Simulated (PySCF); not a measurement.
# VF4: changing the method, part 4 of 4

PySCF 2.14.0; each run moves one setting of the base script, with the edits that it forces. The steps go on from the part before.

## Step 5: Bp86 (UKS)

Variant 3 changes functional: none (Hartree–Fock) → bp86; SCF type: UHF → UKS; step after the SCF: mp2 → analyze.

input.py

```python
from pyscf import gto, dft

mol = gto.M(
    atom='V 0 0 0; F 1.3686 0.104 1.0412; F -1.3684 -0.1041 1.0414; F 0.1041 1.3686 -1.0412; F -0.1042 -1.3684 -1.0414',
    basis='cc-pvdz',
    charge=0,
    spin=1,
    verbose=4,
)
mf = dft.UKS(mol, xc='bp86')
mf.level_shift = 0.3
mf.kernel()
mf.analyze()
print('orbital energies (hartree):', [e[max(0, n-3):n+3].round(4) for e, n in zip(mf.mo_energy, mol.nelec)])
```

On the command line:

```sh
OMP_NUM_THREADS=1 python input.py
```

What it wrote:

```text
[... 40 set-up lines left out, the same as in an earlier log ...]
XC functionals = bp86
    A. D. Becke.,  Phys. Rev. A 38, 3098 (1988)
    J. P. Perdew.,  Phys. Rev. B 33, 8822 (1986)
[... 11 set-up lines left out, the same as in an earlier log ...]
init E= -1343.72730354138
[... the frontier-level lines of each cycle are left out ...]

cycle= 1 E= -1343.39363484385  delta_E= 0.334  |g|= 0.954  |ddm|= 3.59
cycle= 2 E= -1338.82863919319  delta_E= 4.56  |g|= 4.39  |ddm|= 4.42
cycle= 3 E= -1341.8224047538  delta_E= -2.99  |g|= 2.64  |ddm|= 4.13
cycle= 4 E= -1343.21759953363  delta_E= -1.4  |g|= 1.35  |ddm|= 1.03
cycle= 5 E= -1343.70286404737  delta_E= -0.485  |g|= 0.48  |ddm|= 1.11
cycle= 6 E= -1343.77661345021  delta_E= -0.0737  |g|= 0.152  |ddm|= 0.188
cycle= 7 E= -1343.7865810608  delta_E= -0.00997  |g|= 0.0204  |ddm|= 0.107
cycle= 8 E= -1343.78690727534  delta_E= -0.000326  |g|= 0.0164  |ddm|= 0.0541
cycle= 9 E= -1343.78701155786  delta_E= -0.000104  |g|= 0.00287  |ddm|= 0.0503
cycle= 10 E= -1343.78701223406  delta_E= -6.76e-07  |g|= 0.00471  |ddm|= 0.00439
cycle= 11 E= -1343.7870215696  delta_E= -9.34e-06  |g|= 0.00106  |ddm|= 0.00831
cycle= 12 E= -1343.78702250006  delta_E= -9.3e-07  |g|= 0.000468  |ddm|= 0.00131
cycle= 13 E= -1343.78702272415  delta_E= -2.24e-07  |g|= 0.000229  |ddm|= 0.000728
cycle= 14 E= -1343.78702278324  delta_E= -5.91e-08  |g|= 0.000139  |ddm|= 0.00036
cycle= 15 E= -1343.78702280284  delta_E= -1.96e-08  |g|= 8.13e-05  |ddm|= 0.000186
cycle= 16 E= -1343.78702280956  delta_E= -6.71e-09  |g|= 4.81e-05  |ddm|= 0.000116
cycle= 17 E= -1343.78702281223  delta_E= -2.67e-09  |g|= 2.74e-05  |ddm|= 7.85e-05
cycle= 18 E= -1343.78702281358  delta_E= -1.35e-09  |g|= 1.75e-05  |ddm|= 6.55e-05
cycle= 19 E= -1343.78702281446  delta_E= -8.79e-10  |g|= 1.28e-05  |ddm|= 5.44e-05
Extra cycle  E= -1343.78702282058  delta_E= -6.12e-09  |g|= 0.000146  |ddm|= 0.00165
converged SCF energy = -1343.78702282058  <S^2> = 0.75318241  2S+1 = 2.0031799
**** SCF Summaries ****
Total Energy =                       -1343.787022820577477
Nuclear Repulsion Energy =             345.903101723915938
One-electron Energy =                -2541.315844342352648
Two-electron Energy =                  851.625719797859119
Two-electron Coulomb Energy =          938.862303602401084
DFT Exchange-Correlation Energy =      -87.236583804542022
**** MO energy ****
                             alpha | beta                alpha | beta
MO #1   energy= -195.880830636412  | -195.880760184992  occ= 1 | 1
MO #2   energy= -24.341430741323   | -24.3408767954734  occ= 1 | 1
MO #3   energy= -24.3414294527031  | -24.3408755176317  occ= 1 | 1
MO #4   energy= -24.3414189641309  | -24.3408650870132  occ= 1 | 1
MO #5   energy= -24.3414149223486  | -24.3408610788078  occ= 1 | 1
MO #6   energy= -21.9807152432606  | -21.9681821406236  occ= 1 | 1
MO #7   energy= -18.5586255572394  | -18.5519639128477  occ= 1 | 1
MO #8   energy= -18.5586054576132  | -18.5519252961488  occ= 1 | 1
MO #9   energy= -18.547064170387   | -18.5314303205612  occ= 1 | 1
MO #10  energy= -2.62249046368218  | -2.58872108292957  occ= 1 | 1
MO #11  energy= -1.70583421144887  | -1.68264495714955  occ= 1 | 1
MO #12  energy= -1.70582391614095  | -1.68256789409806  occ= 1 | 1
MO #13  energy= -1.68826626747239  | -1.63695043360893  occ= 1 | 1
MO #14  energy= -1.10335124327276  | -1.10208748706514  occ= 1 | 1
MO #15  energy= -1.09393158513051  | -1.09163513884178  occ= 1 | 1
MO #16  energy= -1.09047317671656  | -1.08893248328112  occ= 1 | 1
MO #17  energy= -1.09047296672589  | -1.08892993488552  occ= 1 | 1
MO #18  energy= -0.464154078697317 | -0.45895709709731  occ= 1 | 1
MO #19  energy= -0.450459298187471 | -0.447753345415897 occ= 1 | 1
MO #20  energy= -0.450450033771419 | -0.447751925849808 occ= 1 | 1
MO #21  energy= -0.447890120362235 | -0.444300367237027 occ= 1 | 1
MO #22  energy= -0.443273556514746 | -0.437151625770182 occ= 1 | 1
MO #23  energy= -0.430074523071441 | -0.420898424368862 occ= 1 | 1
MO #24  energy= -0.409453413057348 | -0.408551816118599 occ= 1 | 1
MO #25  energy= -0.409452702896198 | -0.408546788433032 occ= 1 | 1
MO #26  energy= -0.40626047053144  | -0.402236743580583 occ= 1 | 1
MO #27  energy= -0.386221930045031 | -0.384415460483113 occ= 1 | 1
MO #28  energy= -0.386221851437377 | -0.383414694502561 occ= 1 | 1
MO #29  energy= -0.383950344042252 | -0.383409782881623 occ= 1 | 1
MO #30  energy= -0.217195357602989 | -0.188007156939205 occ= 1 | 0
MO #31  energy= -0.208054051445952 | -0.148971383894146 occ= 0 | 0
MO #32  energy= -0.152076995413506 | -0.140120407849873 occ= 0 | 0
MO #33  energy= -0.152026876175398 | -0.14010437019279  occ= 0 | 0
MO #34  energy= -0.147413803603853 | -0.128988707124288 occ= 0 | 0
MO #35  energy= -0.0246525179114148 | -0.0226163775838382 occ= 0 | 0
MO #36  energy= 0.0272818898284708 | 0.0282651462883878 occ= 0 | 0
MO #37  energy= 0.03257581831422   | 0.0327844108896894 occ= 0 | 0
MO #38  energy= 0.0325786228103878 | 0.0327885863406485 occ= 0 | 0
MO #39  energy= 0.113394846783359  | 0.117347725015466  occ= 0 | 0
MO #40  energy= 0.156725982164084  | 0.157926376187335  occ= 0 | 0
MO #41  energy= 0.157046134603228  | 0.157931732694446  occ= 0 | 0
MO #42  energy= 0.157050470615485  | 0.158210822554254  occ= 0 | 0
MO #43  energy= 0.162010190603111  | 0.163304198418894  occ= 0 | 0
MO #44  energy= 0.163259660140643  | 0.164183247961275  occ= 0 | 0
MO #45  energy= 0.208830973506485  | 0.220767462956207  occ= 0 | 0
MO #46  energy= 0.241346569110619  | 0.244485241858237  occ= 0 | 0
MO #47  energy= 0.241362581942609  | 0.244520442766131  occ= 0 | 0
MO #48  energy= 0.567182660614259  | 0.581871337779925  occ= 0 | 0
MO #49  energy= 0.757490995815159  | 0.772617863817497  occ= 0 | 0
MO #50  energy= 0.762546210375604  | 0.795756221153147  occ= 0 | 0
MO #51  energy= 0.845227255259952  | 0.851547236413421  occ= 0 | 0
MO #52  energy= 0.845249384211813  | 0.851558983104033  occ= 0 | 0
MO #53  energy= 0.869506545253465  | 0.877392601990353  occ= 0 | 0
MO #54  energy= 1.02649876528637   | 1.02955298966151   occ= 0 | 0
MO #55  energy= 1.02650096388632   | 1.02956011209382   occ= 0 | 0
MO #56  energy= 1.04393990843275   | 1.05786625131426   occ= 0 | 0
MO #57  energy= 1.07112240096113   | 1.07093530048939   occ= 0 | 0
MO #58  energy= 1.07668778829903   | 1.08237636256705   occ= 0 | 0
MO #59  energy= 1.07669098777474   | 1.08238657075622   occ= 0 | 0
MO #60  energy= 1.20746139274895   | 1.20852062836828   occ= 0 | 0
MO #61  energy= 1.20746431160303   | 1.20852657910383   occ= 0 | 0
MO #62  energy= 1.21738515115103   | 1.21858068468303   occ= 0 | 0
MO #63  energy= 1.26813944070825   | 1.27171256588924   occ= 0 | 0
MO #64  energy= 1.35060085760909   | 1.35740502275285   occ= 0 | 0
MO #65  energy= 1.41706641002699   | 1.4181119807571    occ= 0 | 0
MO #66  energy= 1.46118831446903   | 1.46921309288613   occ= 0 | 0
MO #67  energy= 1.47574455954111   | 1.48082475467177   occ= 0 | 0
MO #68  energy= 1.47575167595526   | 1.48084813293577   occ= 0 | 0
MO #69  energy= 1.55568654142403   | 1.55958743367031   occ= 0 | 0
MO #70  energy= 1.57480835399281   | 1.59931765364267   occ= 0 | 0
MO #71  energy= 1.5748471222306    | 1.59932024660509   occ= 0 | 0
MO #72  energy= 1.75742924890363   | 1.77967910764747   occ= 0 | 0
MO #73  energy= 1.76973892554197   | 1.77995519581221   occ= 0 | 0
MO #74  energy= 1.76973935617316   | 1.77998192965634   occ= 0 | 0
MO #75  energy= 1.8448080003914    | 1.84874830586007   occ= 0 | 0
MO #76  energy= 2.40064700272824   | 2.40250705124897   occ= 0 | 0
MO #77  energy= 2.46862429023483   | 2.48569609173325   occ= 0 | 0
MO #78  energy= 2.53890675986126   | 2.54421396923247   occ= 0 | 0
MO #79  energy= 2.53892821900723   | 2.54424747881124   occ= 0 | 0
MO #80  energy= 3.40519685206764   | 3.40729525260972   occ= 0 | 0
MO #81  energy= 3.40650905575732   | 3.4088689192665    occ= 0 | 0
MO #82  energy= 3.40651459681638   | 3.40887498589225   occ= 0 | 0
MO #83  energy= 3.40841851505218   | 3.41038280066421   occ= 0 | 0
MO #84  energy= 3.40936311746781   | 3.41148436429063   occ= 0 | 0
MO #85  energy= 3.43500428762211   | 3.43620661409968   occ= 0 | 0
MO #86  energy= 3.43500568771796   | 3.43621082677511   occ= 0 | 0
MO #87  energy= 3.44427540485318   | 3.44725895969648   occ= 0 | 0
MO #88  energy= 3.47508248319857   | 3.47699730813785   occ= 0 | 0
MO #89  energy= 3.50549957376256   | 3.50634146969584   occ= 0 | 0
MO #90  energy= 3.50551454483099   | 3.50635840320689   occ= 0 | 0
MO #91  energy= 3.5580420139943    | 3.56165520426177   occ= 0 | 0
MO #92  energy= 3.60713027537104   | 3.60687171966115   occ= 0 | 0
MO #93  energy= 3.60845223763565   | 3.60795687006124   occ= 0 | 0
MO #94  energy= 3.64769361687644   | 3.6522332289756    occ= 0 | 0
MO #95  energy= 3.64769593555541   | 3.65223926723839   occ= 0 | 0
MO #96  energy= 3.76153943428884   | 3.76531960841379   occ= 0 | 0
MO #97  energy= 3.76155760868634   | 3.76533435095267   occ= 0 | 0
MO #98  energy= 3.88338515400563   | 3.89295043747817   occ= 0 | 0
MO #99  energy= 4.04961249099394   | 4.05304466621941   occ= 0 | 0

To work with the spin densities directly, `use mulliken_meta_spin()` only printing them here.

 ** Mulliken spin pop alpha/beta on meta-lowdin orthogonal AOs **
 ** Mulliken Spin Density (per AO)  **
spin_pop of  0 V 1s        0.00000
spin_pop of  0 V 2s       -0.00000
spin_pop of  0 V 3s        0.00013
spin_pop of  0 V 4s        0.00718
spin_pop of  0 V 5s        0.00105
spin_pop of  0 V 6s        0.00029
spin_pop of  0 V 2px      -0.00000
spin_pop of  0 V 2py      -0.00000
spin_pop of  0 V 2pz      -0.00000
spin_pop of  0 V 3px       0.00005
spin_pop of  0 V 3py       0.00005
spin_pop of  0 V 3pz      -0.00003
spin_pop of  0 V 4px       0.00036
spin_pop of  0 V 4py       0.00036
spin_pop of  0 V 4pz       0.00017
spin_pop of  0 V 5px       0.00006
spin_pop of  0 V 5py       0.00006
spin_pop of  0 V 5pz       0.00004
spin_pop of  0 V 6px       0.00001
spin_pop of  0 V 6py       0.00001
spin_pop of  0 V 6pz      -0.00000
spin_pop of  0 V 3dxy      0.61290
spin_pop of  0 V 3dyz      0.01894
spin_pop of  0 V 3dz^2     0.22628
spin_pop of  0 V 3dxz      0.01894
spin_pop of  0 V 3dx2-y2    0.01561
spin_pop of  0 V 4dxy      0.01381
spin_pop of  0 V 4dyz      0.00035
spin_pop of  0 V 4dz^2     0.00448
spin_pop of  0 V 4dxz      0.00035
spin_pop of  0 V 4dx2-y2    0.00020
spin_pop of  0 V 5dxy      0.00150
spin_pop of  0 V 5dyz     -0.00002
spin_pop of  0 V 5dz^2     0.00049
spin_pop of  0 V 5dxz     -0.00002
spin_pop of  0 V 5dx2-y2    0.00001
spin_pop of  0 V 4f-3     -0.00001
spin_pop of  0 V 4f-2      0.00003
spin_pop of  0 V 4f-1      0.00000
spin_pop of  0 V 4f+0      0.00001
spin_pop of  0 V 4f+1      0.00000
spin_pop of  0 V 4f+2      0.00002
spin_pop of  0 V 4f+3     -0.00001
spin_pop of  1 F 1s       -0.00000
spin_pop of  1 F 2s        0.00043
spin_pop of  1 F 3s        0.00009
spin_pop of  1 F 2px      -0.00296
spin_pop of  1 F 2py       0.02603
spin_pop of  1 F 2pz      -0.00523
spin_pop of  1 F 3px       0.00020
spin_pop of  1 F 3py       0.00047
spin_pop of  1 F 3pz       0.00007
spin_pop of  1 F 3dxy     -0.00000
spin_pop of  1 F 3dyz     -0.00000
spin_pop of  1 F 3dz^2    -0.00000
spin_pop of  1 F 3dxz     -0.00000
spin_pop of  1 F 3dx2-y2   -0.00000
spin_pop of  2 F 1s       -0.00000
spin_pop of  2 F 2s        0.00043
spin_pop of  2 F 3s        0.00009
spin_pop of  2 F 2px      -0.00296
spin_pop of  2 F 2py       0.02604
spin_pop of  2 F 2pz      -0.00524
spin_pop of  2 F 3px       0.00020
spin_pop of  2 F 3py       0.00047
spin_pop of  2 F 3pz       0.00007
spin_pop of  2 F 3dxy     -0.00000
spin_pop of  2 F 3dyz     -0.00000
spin_pop of  2 F 3dz^2    -0.00000
spin_pop of  2 F 3dxz     -0.00000
spin_pop of  2 F 3dx2-y2   -0.00000
spin_pop of  3 F 1s       -0.00000
spin_pop of  3 F 2s        0.00043
spin_pop of  3 F 3s        0.00009
spin_pop of  3 F 2px       0.02603
spin_pop of  3 F 2py      -0.00296
spin_pop of  3 F 2pz      -0.00523
spin_pop of  3 F 3px       0.00047
spin_pop of  3 F 3py       0.00020
spin_pop of  3 F 3pz       0.00007
spin_pop of  3 F 3dxy     -0.00000
spin_pop of  3 F 3dyz     -0.00000
spin_pop of  3 F 3dz^2    -0.00000
spin_pop of  3 F 3dxz     -0.00000
spin_pop of  3 F 3dx2-y2   -0.00000
spin_pop of  4 F 1s       -0.00000
spin_pop of  4 F 2s        0.00043
spin_pop of  4 F 3s        0.00009
spin_pop of  4 F 2px       0.02603
spin_pop of  4 F 2py      -0.00295
spin_pop of  4 F 2pz      -0.00524
spin_pop of  4 F 3px       0.00047
spin_pop of  4 F 3py       0.00020
spin_pop of  4 F 3pz       0.00007
spin_pop of  4 F 3dxy     -0.00000
spin_pop of  4 F 3dyz     -0.00000
spin_pop of  4 F 3dz^2    -0.00000
spin_pop of  4 F 3dxz     -0.00000
spin_pop of  4 F 3dx2-y2   -0.00000
 ** Mulliken Spin Density (per atom)  **
spin density of  0 V =      0.92365
spin density of  1 F =      0.01909
spin density of  2 F =      0.01909
spin density of  3 F =      0.01909
spin density of  4 F =      0.01909
 ** Mulliken pop alpha/beta on meta-lowdin orthogonal AOs **
 ** Mulliken pop       alpha | beta **
pop of  0 V 1s        1.00000 | 1.00000
pop of  0 V 2s        0.99996 | 0.99996
pop of  0 V 3s        0.99994 | 0.99981
pop of  0 V 4s        0.12033 | 0.11315
pop of  0 V 5s        0.00718 | 0.00613
pop of  0 V 6s        0.00157 | 0.00128
pop of  0 V 2px       0.99999 | 0.99999
pop of  0 V 2py       0.99999 | 0.99999
pop of  0 V 2pz       0.99999 | 0.99999
pop of  0 V 3px       0.99961 | 0.99956
pop of  0 V 3py       0.99961 | 0.99956
pop of  0 V 3pz       0.99956 | 0.99959
pop of  0 V 4px       0.01247 | 0.01211
pop of  0 V 4py       0.01247 | 0.01211
pop of  0 V 4pz       0.01090 | 0.01073
pop of  0 V 5px       0.00105 | 0.00099
pop of  0 V 5py       0.00105 | 0.00099
pop of  0 V 5pz       0.00123 | 0.00119
pop of  0 V 6px       0.00026 | 0.00024
pop of  0 V 6py       0.00026 | 0.00024
pop of  0 V 6pz       0.00027 | 0.00027
pop of  0 V 3dxy      0.79868 | 0.18579
pop of  0 V 3dyz      0.27609 | 0.25716
pop of  0 V 3dz^2     0.44266 | 0.21638
pop of  0 V 3dxz      0.27610 | 0.25716
pop of  0 V 3dx2-y2    0.25610 | 0.24049
pop of  0 V 4dxy      0.01478 | 0.00097
pop of  0 V 4dyz      0.00567 | 0.00532
pop of  0 V 4dz^2     0.00511 | 0.00062
pop of  0 V 4dxz      0.00567 | 0.00532
pop of  0 V 4dx2-y2    0.00512 | 0.00492
pop of  0 V 5dxy      0.00175 | 0.00025
pop of  0 V 5dyz      0.00101 | 0.00102
pop of  0 V 5dz^2     0.00065 | 0.00017
pop of  0 V 5dxz      0.00101 | 0.00102
pop of  0 V 5dx2-y2    0.00088 | 0.00087
pop of  0 V 4f-3      0.00057 | 0.00057
pop of  0 V 4f-2      0.00074 | 0.00072
pop of  0 V 4f-1      0.00072 | 0.00072
pop of  0 V 4f+0      0.00061 | 0.00060
pop of  0 V 4f+1      0.00072 | 0.00072
pop of  0 V 4f+2      0.00021 | 0.00019
pop of  0 V 4f+3      0.00057 | 0.00057
pop of  1 F 1s        0.99998 | 0.99998
pop of  1 F 2s        0.96138 | 0.96095
pop of  1 F 3s        0.00130 | 0.00122
pop of  1 F 2px       0.88216 | 0.88512
pop of  1 F 2py       0.94556 | 0.91953
pop of  1 F 2pz       0.89115 | 0.89638
pop of  1 F 3px       0.00068 | 0.00048
pop of  1 F 3py       0.00077 | 0.00030
pop of  1 F 3pz       0.00047 | 0.00040
pop of  1 F 3dxy      0.00013 | 0.00014
pop of  1 F 3dyz      0.00008 | 0.00008
pop of  1 F 3dz^2     0.00015 | 0.00015
pop of  1 F 3dxz      0.00026 | 0.00026
pop of  1 F 3dx2-y2    0.00016 | 0.00016
pop of  2 F 1s        0.99998 | 0.99998
pop of  2 F 2s        0.96137 | 0.96095
pop of  2 F 3s        0.00130 | 0.00122
pop of  2 F 2px       0.88217 | 0.88513
pop of  2 F 2py       0.94556 | 0.91952
pop of  2 F 2pz       0.89113 | 0.89637
pop of  2 F 3px       0.00068 | 0.00048
pop of  2 F 3py       0.00077 | 0.00030
pop of  2 F 3pz       0.00047 | 0.00040
pop of  2 F 3dxy      0.00013 | 0.00014
pop of  2 F 3dyz      0.00008 | 0.00008
pop of  2 F 3dz^2     0.00015 | 0.00015
pop of  2 F 3dxz      0.00026 | 0.00026
pop of  2 F 3dx2-y2    0.00016 | 0.00016
pop of  3 F 1s        0.99998 | 0.99998
pop of  3 F 2s        0.96138 | 0.96095
pop of  3 F 3s        0.00130 | 0.00122
pop of  3 F 2px       0.94556 | 0.91953
pop of  3 F 2py       0.88217 | 0.88513
pop of  3 F 2pz       0.89115 | 0.89638
pop of  3 F 3px       0.00077 | 0.00030
pop of  3 F 3py       0.00068 | 0.00048
pop of  3 F 3pz       0.00047 | 0.00040
pop of  3 F 3dxy      0.00013 | 0.00014
pop of  3 F 3dyz      0.00026 | 0.00026
pop of  3 F 3dz^2     0.00015 | 0.00015
pop of  3 F 3dxz      0.00008 | 0.00008
pop of  3 F 3dx2-y2    0.00016 | 0.00016
pop of  4 F 1s        0.99998 | 0.99998
pop of  4 F 2s        0.96137 | 0.96095
pop of  4 F 3s        0.00130 | 0.00122
pop of  4 F 2px       0.94556 | 0.91952
pop of  4 F 2py       0.88218 | 0.88513
pop of  4 F 2pz       0.89113 | 0.89637
pop of  4 F 3px       0.00077 | 0.00030
pop of  4 F 3py       0.00068 | 0.00048
pop of  4 F 3pz       0.00047 | 0.00040
pop of  4 F 3dxy      0.00013 | 0.00014
pop of  4 F 3dyz      0.00026 | 0.00026
pop of  4 F 3dz^2     0.00015 | 0.00015
pop of  4 F 3dxz      0.00008 | 0.00008
pop of  4 F 3dx2-y2    0.00016 | 0.00016
In total            30.00000 | 29.00000
 ** Mulliken atomic charges   ( Nelec_alpha | Nelec_beta ) **
charge of  0V =      1.39742  (    11.26312     10.33946 )
charge of  1F =     -0.34936  (     4.68422      4.66514 )
charge of  2F =     -0.34935  (     4.68422      4.66513 )
charge of  3F =     -0.34936  (     4.68423      4.66514 )
charge of  4F =     -0.34935  (     4.68422      4.66513 )
Dipole moment(X, Y, Z, Debye): -0.00024, -0.00025,  0.00003
orbital energies (hartree): [array([-0.3862, -0.384 , -0.2172, -0.2081, -0.1521, -0.152 ]), array([-0.3844, -0.3834, -0.3834, -0.188 , -0.149 , -0.1401])]
```

It took 39 s on 1 thread of Arm Neoverse N1, shared host.

Result: E(SCF) = -1343.787023 Eh, ⟨S²⟩ = 0.753, μ = 0.00 D.

## Step 6: Side by side

The summary covers parts 1 to 4.

```csv
run,E(SCF) (hartree),from base (eV),cycles,"gap, α spin (eV)",SCF dipole (D),after the SCF
base,-1340.818113,0,16,15.99,0.00,"MP2 correlation -30.865 eV, core frozen"
b3pw91 (UKS),-1343.439586,not comparable,17,3.31,0.00,n/a
CASCI (ROHF),-1340.815124,+0.0813,26,n/a,0.00,CASCI correlation -0.014 eV
bp86 (UKS),-1343.787023,not comparable,19,0.25,0.00,n/a
```

Wall time on 1 thread of Arm Neoverse N1, shared host, start-up included: base 11 s; b3pw91 (UKS) 39 s; CASCI (ROHF) 11 s; bp86 (UKS) 39 s.

**Reading.** The α-spin gap between the frontier levels is 0.2 eV with bp86 (0 % exact exchange) and 3.3 eV with b3pw91 (20 %): exact exchange opens it. A lower total energy from another functional means nothing by itself. 
